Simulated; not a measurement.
# LaAg2Ge2 (I4/mmm): equation of state

The task here is to estimate one member of a computed series from the others.

Computed with an electronic-structure code (DFT r²SCAN, scalar-relativistic, plane waves, PAW, unless a step's input says otherwise).

**Starting point**

It takes space group I4/mmm (No. 139, tetragonal). Conventional cell: a = 4.368 Å, b = 4.368 Å, c = 10.979 Å, α = 90.00°, β = 90.00°, γ = 90.00°. La (site symmetry 4/mmm) has 8 Ge at 3.32 Å and 8 Ag at 3.51 Å as nearest neighbours. Ag (site symmetry -4m2) has 4 Ge at 2.66 Å as nearest neighbours. Ge (site symmetry 4mm) has 1 Ge at 2.46 Å and 4 Ag at 2.66 Å as nearest neighbours.

Structure file:

```cif
data_structure
_symmetry_space_group_name_H-M 'I4/mmm'
_symmetry_Int_Tables_number 139
_cell_length_a 4.3679
_cell_length_b 4.3679
_cell_length_c 10.9789
_cell_angle_alpha 90.000
_cell_angle_beta 90.000
_cell_angle_gamma 90.000
_cell_volume 209.46
loop_
_atom_site_label
_atom_site_type_symbol
_atom_site_symmetry_multiplicity
_atom_site_Wyckoff_symbol
_atom_site_fract_x
_atom_site_fract_y
_atom_site_fract_z
_atom_site_occupancy
La1 La 2 a 0.00000 0.00000 0.00000 1
Ag1 Ag 4 d 0.00000 0.50000 0.25000 1
Ge1 Ge 4 e 0.00000 0.00000 0.38817 1
```

This cell comes from an earlier session at r²SCAN: 20.946 Å³/atom at 0.00 GPa, on a 12×12×12 mesh.

Volume factors to run: 0.980, 1.020, 0.960, 1.040.

Set-up of the first run:

input.yaml reads:

```yaml
crystal:
  lattice:
    - [-2.1692862436, 2.1692862436, 5.4526290267]
    - [2.1692862436, -2.1692862436, 5.4526290267]
    - [2.1692862436, 2.1692862436, -5.4526290267]
  atoms:
    - { symbol: La, position: [0.0, 0.0, 0.0] }
    - { symbol: Ag, position: [0.75, 0.25, 0.5] }
    - { symbol: Ag, position: [0.25, 0.75, 0.5] }
    - { symbol: Ge, position: [0.3881668649, 0.3881668649, 0.0] }
    - { symbol: Ge, position: [0.6118331351, 0.6118331351, 0.0] }
basis:
  ecutwfc: 500
  ecutrho_ratio: 4
kpoints:
  mp_grid: { grid: [12, 12, 12] }
hamiltonian:
  xc: r2scan
scf:
  occupations: { method: gaussian, width: 0.05 }
output:
  forces: true
  stress: true
  eigenvalues: true
relax:
  f_tol: 0.01
  max_steps: 40
  cell: { stress_tol: 0.1, fix: [volume] }
```

The run is started by

```bash
$ dft run input.yaml --threads 4 --pin off --max-ram 10240MiB --backend cpu --events-out ev --progress --plain --runs-dir out
```

Steps of the session up to this table: Scaling the volume by 0.980; Scaling the volume by 1.020; At 0.960 of the relaxed volume; Scaling the volume by 1.040.

One table of the session follows, with a row left open; its other results are not shown here.

It belongs to the step «Energy and pressure against volume». 

| volume (Å³/atom) | energy (meV/atom) | pressure (GPa) |
| --- | --- | --- |
| 20.108 | 9.88 | 3.92 |
| 20.527 | 2.39 | 1.85 |
| 20.946 | 0.00 | 0.00 |
| 21.365 | ? | ? |
| 21.784 | 8.41 | -3.11 |

**Question.** Estimate the row for volume (Å³/atom) = 21.365.

Worked estimate for «energy (meV/atom)». A straight line through the neighbours (20.946, 0.00) and (21.784, 8.41) gives 0.00 + (8.41 − 0.00) × (21.365 − 20.946) / (21.784 − 20.946) = 4.20; a parabola fitted to 3 rows on both sides gives 2.01.

The run gave: energy (meV/atom): 2.18; pressure (GPa): -1.64. In «energy (meV/atom)» the line misses by +2.02 and the parabola by -0.17.

Wall times with 5 atoms in the input, where recorded: r2SCAN fixed-volume relaxation (4 runs), 54 to 90 s each; r2SCAN single point, 2.2 min. They ran on 4 threads of Arm Neoverse V1. Each time covers all that its run computed. The hosts were shared with other jobs. The program was a development build.
